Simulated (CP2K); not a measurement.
# GFN1-xTB run of CH4ClOSTa (SMILES [CH3][Ta]([OH])(=[S])[Cl])

Aim: the vertical electron affinity of CH4ClOSTa at GFN1-xTB, from 2 runs. 

Program for the calculation: CP2K 2026.2.

1 further run of the same task is left out (set aside as unsound or not needed).

## Step 1: The molecule

CH4ClOSTa has 9 atoms, charge 0, and is taken as a singlet. SMILES: `[CH3][Ta]([OH])(=[S])[Cl]`. Geometry: a rough force-field guess. This is one conformer, not always the lowest.

Bond lengths: C1–Ta2 2.207 Å, Ta2–O3 2.123 Å, Ta2–S4 2.118 Å, Ta2–Cl5 2.502 Å, C1–H6 1.103 Å, C1–H7 1.159 Å, C1–H8 1.083 Å, O3–H9 0.924 Å. Some angles: C1–Ta2–O3 108.2°, C1–Ta2–S4 111.0°, C1–Ta2–Cl5 110.3°, O3–Ta2–S4 108.6°, O3–Ta2–Cl5 109.7°, S4–Ta2–Cl5 109.0°, Ta2–C1–H6 113.5°, Ta2–C1–H7 109.4°, Ta2–C1–H8 111.7°, Ta2–O3–H9 104.9°.

## Step 2: The energy at GFN1-xTB

File molecule.xyz:

```xyz
9

C     -1.306100     0.281800    -0.272700
Ta     0.693100    -0.135400     0.562800
O      2.031600    -0.469800    -1.051200
S      0.658400    -1.867200     1.781300
Cl     1.486000     1.805300     1.927600
H     -1.445800    -0.108400    -1.295200
H     -1.459700     1.428000    -0.352200
H     -2.094600    -0.080200     0.375700
H      1.525700    -0.900400    -1.693100
```

File calc.inp:

```
&GLOBAL
 PROJECT_NAME calc
 RUN_TYPE ENERGY
 PRINT_LEVEL MEDIUM
&END

&FORCE_EVAL
 METHOD Quickstep
 &DFT
  CHARGE 0
  MULTIPLICITY 1
  ! Quickstep
  &QS
   METHOD XTB
   EPS_DEFAULT 1.0E-10
   &XTB
    GFN_TYPE TBLITE
    &TBLITE
     METHOD GFN1
    &END
    CHECK_ATOMIC_CHARGES F
   &END
  &END
  &POISSON
   PERIODIC NONE
   POISSON_SOLVER ANALYTIC
  &END
  ! self-consistent field
  &SCF
   SCF_GUESS ATOMIC
   EPS_SCF 1.0E-07
   MAX_SCF 150
   ADDED_MOS 4
   &DIAGONALIZATION
    ALGORITHM STANDARD
   &END
   &MIXING
    METHOD DIRECT_P_MIXING
    ALPHA 0.4
   &END
   &SMEAR ON
    METHOD FERMI_DIRAC
    ELECTRONIC_TEMPERATURE [K] 300
   &END
  &END
  &PRINT
   &MOMENTS
    PERIODIC F
    REFERENCE COM
    MAX_MOMENT 1
   &END
   &MO ON
    ENERGIES T
    OCCUPATION_NUMBERS T
    NDIGITS 6
    &EACH
     QS_SCF 0
    &END
    ADD_LAST NUMERIC
   &END
   &HIRSHFELD OFF
   &END
  &END
 &END
 &SUBSYS
  &CELL
   ABC [angstrom] 14.1 13.7 13.6
   PERIODIC NONE
  &END
  &TOPOLOGY
   COORD_FILE_NAME molecule.xyz
   COORD_FILE_FORMAT XYZ
   &CENTER_COORDINATES
   &END
  &END
 &END
&END
```

The run is started by

```sh
$ OMP_NUM_THREADS=1 cp2k.psmp calc.inp > calc.out
```

Output:

```text
CP2K| version string:                                       CP2K version 2026.2
[...]
 GLOBAL| Method name                                                        CP2K
[...]
 GLOBAL| Run type                                                         ENERGY
[...]
                             - Atoms:                                          9
[...]
                             - Spherical basis functions:                     43
[...]
 Number of electrons:                                                         32
[...]
  *** SCF run converged in    18 steps ***
[...]
  Fermi energy:                                                -0.35427693866890
[...]
 TB_DIPOLE| Moment [Debye]         -3.22119764      -1.83634556      -1.98939171
 TB_DIPOLE| Derivative [a.u.]       0.00000000       0.00000000       0.00000000
[...]
 ENERGY| Total FORCE_EVAL ( QS ) energy [hartree]            -18.961393973988631
[...]
```

Run time: 0.47 s. Hardware: 1 thread of Arm Neoverse N1, shared host; peak memory 0.14 GiB.

## Step 3: The doublet anion at the same level

molecule.xyz is that of step 2.

File gas.inp:

```
&GLOBAL
 PROJECT_NAME gas
 RUN_TYPE ENERGY
 PRINT_LEVEL MEDIUM
&END GLOBAL

&FORCE_EVAL
 METHOD QUICKSTEP
 &DFT
  CHARGE -1
  MULTIPLICITY 2
  UKS T
  &QS
   METHOD XTB
   EPS_DEFAULT 1.0E-10
   &XTB
    GFN_TYPE TBLITE
    &TBLITE
     METHOD GFN1
    &END TBLITE
    CHECK_ATOMIC_CHARGES F
   &END XTB
  &END QS
  ! cluster boundary conditions
  &POISSON
   PERIODIC NONE
   POISSON_SOLVER ANALYTIC
  &END POISSON
  ! self-consistent field
  &SCF
   SCF_GUESS ATOMIC
   EPS_SCF 1.0E-07
   MAX_SCF 150
   ADDED_MOS 4
   &DIAGONALIZATION
    ALGORITHM STANDARD
   &END DIAGONALIZATION
   &MIXING
    METHOD DIRECT_P_MIXING
    ALPHA 0.4
   &END MIXING
   &SMEAR ON
    METHOD FERMI_DIRAC
    ELECTRONIC_TEMPERATURE [K] 300
   &END SMEAR
  &END SCF
  ! extra output
  &PRINT
   &MOMENTS
    PERIODIC F
    REFERENCE COM
    MAX_MOMENT 1
   &END MOMENTS
   &MO ON
    ENERGIES T
    OCCUPATION_NUMBERS T
    NDIGITS 6
    &EACH
     QS_SCF 0
    &END EACH
    ADD_LAST NUMERIC
   &END MO
   &HIRSHFELD OFF
   &END HIRSHFELD
  &END PRINT
 &END DFT
 ! atoms, cell and kinds
 &SUBSYS
  ! vacuum box
  &CELL
   ABC 14.1 13.7 13.6
   PERIODIC NONE
  &END CELL
  &TOPOLOGY
   COORD_FILE_NAME molecule.xyz
   COORD_FILE_FORMAT XYZ
   &CENTER_COORDINATES
   &END CENTER_COORDINATES
  &END TOPOLOGY
 &END SUBSYS
&END FORCE_EVAL
```

The run is started by

```sh
$ OMP_NUM_THREADS=1 cp2k.psmp -i gas.inp -o gas.out
```

Output:

```text
CP2K| version string:                                       CP2K version 2026.2
[...]
 GLOBAL| Method name                                                        CP2K
[...]
 GLOBAL| Run type                                                         ENERGY
[...]
                             - Atoms:                                          9
[...]
                             - Spherical basis functions:                     43
[...]
 Number of electrons:                                                         17
[...]
  *** SCF run converged in    19 steps ***
[...]
  Fermi energy:                                                -0.13118479652153
[...]
 TB_DIPOLE| Moment [Debye]         -2.54265453      -2.48472083      -1.58810128
 TB_DIPOLE| Derivative [a.u.]       0.00000000       0.00000000       0.00000000
[...]
 ENERGY| Total FORCE_EVAL ( QS ) energy [hartree]            -19.193735488552630
[...]
```

It took 0.49 s on 1 thread of Arm Neoverse N1, shared host; peak memory 0.14 GiB.

## Step 4: Summary of results

At GFN1-xTB:

```
                                                    quantity         value
                             singlet CH4ClOSTa: total energy  -18.96139 Eh
singlet CH4ClOSTa: dipole moment (from atomic charges alone)        4.21 D
                              singlet CH4ClOSTa: HOMO energy     -11.40 eV
                              singlet CH4ClOSTa: LUMO energy      -8.76 eV
                            singlet CH4ClOSTa: HOMO–LUMO gap       2.64 eV
                                 doublet anion: total energy  -19.19374 Eh
           doublet anion: HOMO energy (highest over α and β)      -3.65 eV
            doublet anion: LUMO energy (lowest over α and β)      -3.48 eV
           vertical electron affinity (to the doublet anion)      6.322 eV
```

In words: At fixed nuclei the extra electron is bound by 6.32 eV (146 kcal/mol). A minimal valence basis can't be trusted even for the sign of an electron affinity. No empirical shift is applied, and without it xTB methods put this difference several eV too high. The dipole (singlet CH4ClOSTa) comes from point charges on the atoms alone, without atomic dipoles, so it is partial.
